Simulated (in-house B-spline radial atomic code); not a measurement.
# Excitations of Cn⁵⁰⁺ as exact exchange is dialled in, part 2 of 2

Aim: follow the lowest excitations, the threshold and the polarisability of Cn⁵⁰⁺ as the share of exact exchange in a PBE hybrid goes from none to all.

Computed with the in-house B-spline radial atomic code; linear response of a closed shell, each method with its own adiabatic kernel; spin-free one-electron X2C, finite nucleus; B-spline basis; no spin-orbit coupling, no double excitations; only terms of natural parity, (−1)^L, with L up to 3 are computed. Rows of excitations, here in order of energy, give L, multiplicity, 0 for full response or 1 for Tamm-Dancoff, hole, particle, weight of that channel, energy (hartree) and multipole strength; threshold is minus the highest occupied level of the method. polarisability lists the dipole (1), quadrupole (2) and octupole (3) values; f_sum adds the dipole strengths of the shells that respond, at most the outer three principal shells; real and imaginary give α at real and imaginary frequencies.

### Step 7. 50 % exact exchange

Settings, as recorded:

```ini
Z = 112
electrons = 62.0
configuration = [Kr] 4d10 4f14 5s2
hamiltonian = x2c
method = pbeh
box_radius = 2.65
exact_exchange_fraction = 0.5
rms_radius = 6.071585889341805
intervals = 62
```

Result record:

```text
{
  "status": "converged",
  "c6 [hartree bohr^6]": 0.009284128,
  "f_sum": 54.6393,
  "excitations": [
    [1, 3, 0, "5s", "5p", 1.0, 11.4514, 0.0],
    [1, 3, 1, "5s", "5p", 1.0, 11.4556, 0.0],
    [1, 1, 0, "5s", "5p", 0.998, 12.2087, 2.4747],
    [1, 1, 1, "5s", "5p", 0.999, 12.2495, 2.7173],
    [2, 3, 0, "5s", "5d", 1.0, 21.5995, 0.0],
    [2, 3, 1, "5s", "5d", 1.0, 21.6005, 0.0],
    [2, 1, 0, "5s", "5d", 1.0, 21.9289, 0.76569],
    [2, 1, 1, "5s", "5d", 1.0, 21.934, 0.78139],
    "... 88 more rows left out ..."
  ],
  "polarisability [au]": {"1": 0.02438065, "2": 0.002415543, "3": 0.0003878823},
  "threshold [hartree]": 92.23751,
  "highest [hartree]": ["5s", -92.23751],
  "lowest_empty [hartree]": -79.70116,
  "orbital_gaps [hartree]": {"5s-6s": 36.12053, "5s-5p": 12.53635, "5s-5d": 22.64291, "5s-5f": 31.27048}
}
```

Run time: 4.7 s. Hardware: 1 thread of Arm Neoverse N1, shared host; peak memory 0.18 GiB.

Lowest ¹P state: 5s→5p ¹P at 332.22 eV, oscillator strength 2.47. Without spin-orbit coupling the levels of so heavy an atom are a model. α = 0.02438 bohr³.

### Step 8. 60 % exact exchange

The settings differ from step 7 so:

```diff
@@ -6,3 +6,3 @@
 box_radius = 2.65
-exact_exchange_fraction = 0.5
+exact_exchange_fraction = 0.6
 rms_radius = 6.071585889341805
```

Result record:

```text
{
  "status": "converged",
  "c6 [hartree bohr^6]": 0.009308363,
  "f_sum": 54.64,
  "excitations": [
    [1, 3, 0, "5s", "5p", 1.0, 11.4221, 0.0],
    [1, 3, 1, "5s", "5p", 1.0, 11.4271, 0.0],
    [1, 1, 0, "5s", "5p", 0.998, 12.1813, 2.4763],
    [1, 1, 1, "5s", "5p", 0.999, 12.2212, 2.7132],
    [2, 3, 0, "5s", "5d", 1.0, 21.5974, 0.0],
    [2, 3, 1, "5s", "5d", 1.0, 21.5984, 0.0],
    [2, 1, 0, "5s", "5d", 1.0, 21.9268, 0.76661],
    [2, 1, 1, "5s", "5d", 1.0, 21.9319, 0.78236],
    "... 88 more rows left out ..."
  ],
  "polarisability [au]": {"1": 0.02445636, "2": 0.002415997, "3": 0.0003878897},
  "threshold [hartree]": 92.298,
  "highest [hartree]": ["5s", -92.298],
  "lowest_empty [hartree]": -79.60184,
  "orbital_gaps [hartree]": {"5s-6s": 36.26125, "5s-5p": 12.69615, "5s-5d": 22.8221, "5s-5f": 31.45411}
}
```

Run time: 4.7 s. Hardware: 1 thread of Arm Neoverse N1, shared host; peak memory 0.18 GiB.

The first dipole-allowed state is 5s→5p ¹P, 331.47 eV (f = 2.48). Without spin-orbit coupling the levels of so heavy an atom are a model. α = 0.02446 bohr³.

### Step 9. 70 % exact exchange

The settings differ from step 8 so:

```diff
@@ -6,3 +6,3 @@
 box_radius = 2.65
-exact_exchange_fraction = 0.6
+exact_exchange_fraction = 0.7
 rms_radius = 6.071585889341805
```

Result record:

```text
{
  "status": "converged",
  "c6 [hartree bohr^6]": 0.009332943,
  "f_sum": 54.6407,
  "excitations": [
    [1, 3, 0, "5s", "5p", 1.0, 11.3926, 0.0],
    [1, 3, 1, "5s", "5p", 1.0, 11.3986, 0.0],
    [1, 1, 0, "5s", "5p", 0.998, 12.1538, 2.4779],
    [1, 1, 1, "5s", "5p", 0.999, 12.1928, 2.7091],
    [2, 3, 0, "5s", "5d", 1.0, 21.5952, 0.0],
    [2, 3, 1, "5s", "5d", 1.0, 21.5963, 0.0],
    [2, 1, 0, "5s", "5d", 1.0, 21.9246, 0.76752],
    [2, 1, 1, "5s", "5d", 1.0, 21.9298, 0.78332],
    "... 88 more rows left out ..."
  ],
  "polarisability [au]": {"1": 0.02453298, "2": 0.002416466, "3": 0.0003878997},
  "threshold [hartree]": 92.3584,
  "highest [hartree]": ["5s", -92.3584],
  "lowest_empty [hartree]": -79.50264,
  "orbital_gaps [hartree]": {"5s-6s": 36.40168, "5s-5p": 12.85576, "5s-5d": 23.001, "5s-5f": 31.63743}
}
```

It took 4.7 s on 1 thread of Arm Neoverse N1, shared host; peak memory 0.18 GiB.

The first dipole-allowed state is 5s→5p ¹P, 330.72 eV (f = 2.48). Without spin-orbit coupling the levels of so heavy an atom are a model. α = 0.02453 bohr³.

### Step 10. 80 % exact exchange

The settings differ from step 9 so:

```diff
@@ -6,3 +6,3 @@
 box_radius = 2.65
-exact_exchange_fraction = 0.7
+exact_exchange_fraction = 0.8
 rms_radius = 6.071585889341805
```

Result record:

```text
{
  "status": "converged",
  "c6 [hartree bohr^6]": 0.009357873,
  "f_sum": 54.6414,
  "excitations": [
    [1, 3, 0, "5s", "5p", 1.0, 11.363, 0.0],
    [1, 3, 1, "5s", "5p", 1.0, 11.3699, 0.0],
    [1, 1, 0, "5s", "5p", 0.998, 12.1262, 2.4795],
    [1, 1, 1, "5s", "5p", 0.999, 12.1644, 2.705],
    [2, 3, 0, "5s", "5d", 1.0, 21.5929, 0.0],
    [2, 3, 1, "5s", "5d", 1.0, 21.5941, 0.0],
    [2, 1, 0, "5s", "5d", 1.0, 21.9223, 0.76843],
    [2, 1, 1, "5s", "5d", 1.0, 21.9276, 0.78428],
    [2, 3, 0, "4f", "5p", 1.0, 26.0071, 0.0],
    [2, 3, 1, "4f", "5p", 1.0, 26.0085, 0.0],
    [2, 1, 0, "4f", "5p", 1.0, 26.1744, 0.09991],
    [2, 1, 1, "4f", "5p", 1.0, 26.1762, 0.10149],
    "... 84 more rows left out ..."
  ],
  "polarisability [au]": {"1": 0.02461051, "2": 0.00241695, "3": 0.0003879123},
  "threshold [hartree]": 92.41873,
  "highest [hartree]": ["5s", -92.41873],
  "lowest_empty [hartree]": -79.40355,
  "orbital_gaps [hartree]": {"5s-6s": 36.54183, "5s-5p": 13.01518, "5s-5d": 23.17961, "5s-5f": 31.82043}
}
```

Run time: 4.7 s. Hardware: 1 thread of Arm Neoverse N1, shared host; peak memory 0.18 GiB.

The first dipole-allowed state is 5s→5p ¹P, 329.97 eV (f = 2.48). Without spin-orbit coupling the levels of so heavy an atom are a model. α = 0.02461 bohr³.

### Step 11. 90 % exact exchange

The settings differ from step 10 so:

```diff
@@ -6,3 +6,3 @@
 box_radius = 2.65
-exact_exchange_fraction = 0.8
+exact_exchange_fraction = 0.9
 rms_radius = 6.071585889341805
```

Result record:

```text
{
  "status": "converged",
  "c6 [hartree bohr^6]": 0.009383158,
  "f_sum": 54.6421,
  "excitations": [
    [1, 3, 0, "5s", "5p", 1.0, 11.3332, 0.0],
    [1, 3, 1, "5s", "5p", 1.0, 11.3413, 0.0],
    [1, 1, 0, "5s", "5p", 0.998, 12.0984, 2.481],
    [1, 1, 1, "5s", "5p", 0.999, 12.136, 2.7008],
    [2, 3, 0, "5s", "5d", 1.0, 21.5905, 0.0],
    [2, 3, 1, "5s", "5d", 1.0, 21.5918, 0.0],
    [2, 1, 0, "5s", "5d", 1.0, 21.9199, 0.76933],
    [2, 1, 1, "5s", "5d", 1.0, 21.9254, 0.78524],
    [2, 3, 0, "4f", "5p", 1.0, 26.0668, 0.0],
    [2, 3, 1, "4f", "5p", 1.0, 26.0684, 0.0],
    [2, 1, 0, "4f", "5p", 1.0, 26.2348, 0.10025],
    [2, 1, 1, "4f", "5p", 1.0, 26.2366, 0.10184],
    "... 84 more rows left out ..."
  ],
  "polarisability [au]": {"1": 0.02468897, "2": 0.002417448, "3": 0.0003879276},
  "threshold [hartree]": 92.47898,
  "highest [hartree]": ["5s", -92.47898],
  "lowest_empty [hartree]": -79.30457,
  "orbital_gaps [hartree]": {"5s-6s": 36.68169, "5s-5p": 13.1744, "5s-5d": 23.35794, "5s-5f": 32.00312}
}
```

It took 4.8 s on 1 thread of Arm Neoverse N1, shared host; peak memory 0.18 GiB.

The first dipole-allowed state is 5s→5p ¹P, 329.21 eV (f = 2.48). Without spin-orbit coupling the levels of so heavy an atom are a model. α = 0.02469 bohr³.

### Step 12. 100 % exact exchange

The settings differ from step 11 so:

```diff
@@ -6,3 +6,3 @@
 box_radius = 2.65
-exact_exchange_fraction = 0.9
+exact_exchange_fraction = 1.0
 rms_radius = 6.071585889341805
```

Result record:

```text
{
  "status": "converged",
  "c6 [hartree bohr^6]": 0.009408803,
  "f_sum": 54.6428,
  "excitations": [
    [1, 3, 0, "5s", "5p", 1.0, 11.3033, 0.0],
    [1, 3, 1, "5s", "5p", 1.0, 11.3125, 0.0],
    [1, 1, 0, "5s", "5p", 0.998, 12.0705, 2.4825],
    [1, 1, 1, "5s", "5p", 0.999, 12.1074, 2.6966],
    [2, 3, 0, "5s", "5d", 1.0, 21.588, 0.0],
    [2, 3, 1, "5s", "5d", 1.0, 21.5894, 0.0],
    [2, 1, 0, "5s", "5d", 1.0, 21.9174, 0.77023],
    [2, 1, 1, "5s", "5d", 1.0, 21.9231, 0.78619],
    "... 88 more rows left out ..."
  ],
  "polarisability [au]": {"1": 0.02476837, "2": 0.002417961, "3": 0.0003879454},
  "threshold [hartree]": 92.53914,
  "highest [hartree]": ["5s", -92.53914],
  "lowest_empty [hartree]": -79.2057,
  "orbital_gaps [hartree]": {"5s-6s": 36.82127, "5s-5p": 13.33344, "5s-5d": 23.53599, "5s-5f": 32.1855}
}
```

Wall time 4.7 s (1 thread of Arm Neoverse N1, shared host); peak memory 0.18 GiB.

The first dipole-allowed state is 5s→5p ¹P, 328.45 eV (f = 2.48). Without spin-orbit coupling the levels of so heavy an atom are a model. α = 0.02477 bohr³.

### Step 13. Results

This closing draws on all 2 parts.

```tsv
run	threshold (eV)	5s→5p ¹P (eV)	5s→5p ³P, Tamm-Dancoff (eV)	α (bohr³)	C6 (hartree bohr⁶)	time
0 % exact exchange	2501.6	335.88	315.58	0.02402	0.009168	3.5 s
10 % exact exchange	2503.3	335.16	314.81	0.02409	0.009191	4.8 s
20 % exact exchange	2505.0	334.43	314.04	0.02416	0.009213	4.8 s
30 % exact exchange	2506.6	333.69	313.27	0.02423	0.009237	4.7 s
40 % exact exchange	2508.3	332.96	312.50	0.02431	0.009260	4.7 s
50 % exact exchange	2509.9	332.22	311.72	0.02438	0.009284	4.7 s
60 % exact exchange	2511.6	331.47	310.95	0.02446	0.009308	4.7 s
70 % exact exchange	2513.2	330.72	310.17	0.02453	0.009333	4.7 s
80 % exact exchange	2514.8	329.97	309.39	0.02461	0.009358	4.7 s
90 % exact exchange	2516.5	329.21	308.61	0.02469	0.009383	4.8 s
100 % exact exchange	2518.1	328.45	307.83	0.02477	0.009409	4.7 s
```

**Reading.** From 0 % exact exchange to 100 % exact exchange the threshold goes from 2501.6 to 2518.1 eV and α from 0.0240 to 0.0248 bohr³. 5s→5p ¹P moves from 335.88 eV (0 % exact exchange) to 328.45 eV (100 % exact exchange). 5s→5p ³P moves from 315.58 eV (0 % exact exchange) to 307.83 eV (100 % exact exchange). Exact exchange removes self-interaction, which deepens the highest level. Spin-orbit coupling, absent here, splits and mixes these terms strongly in an ion this highly charged, so they need not match single real levels.
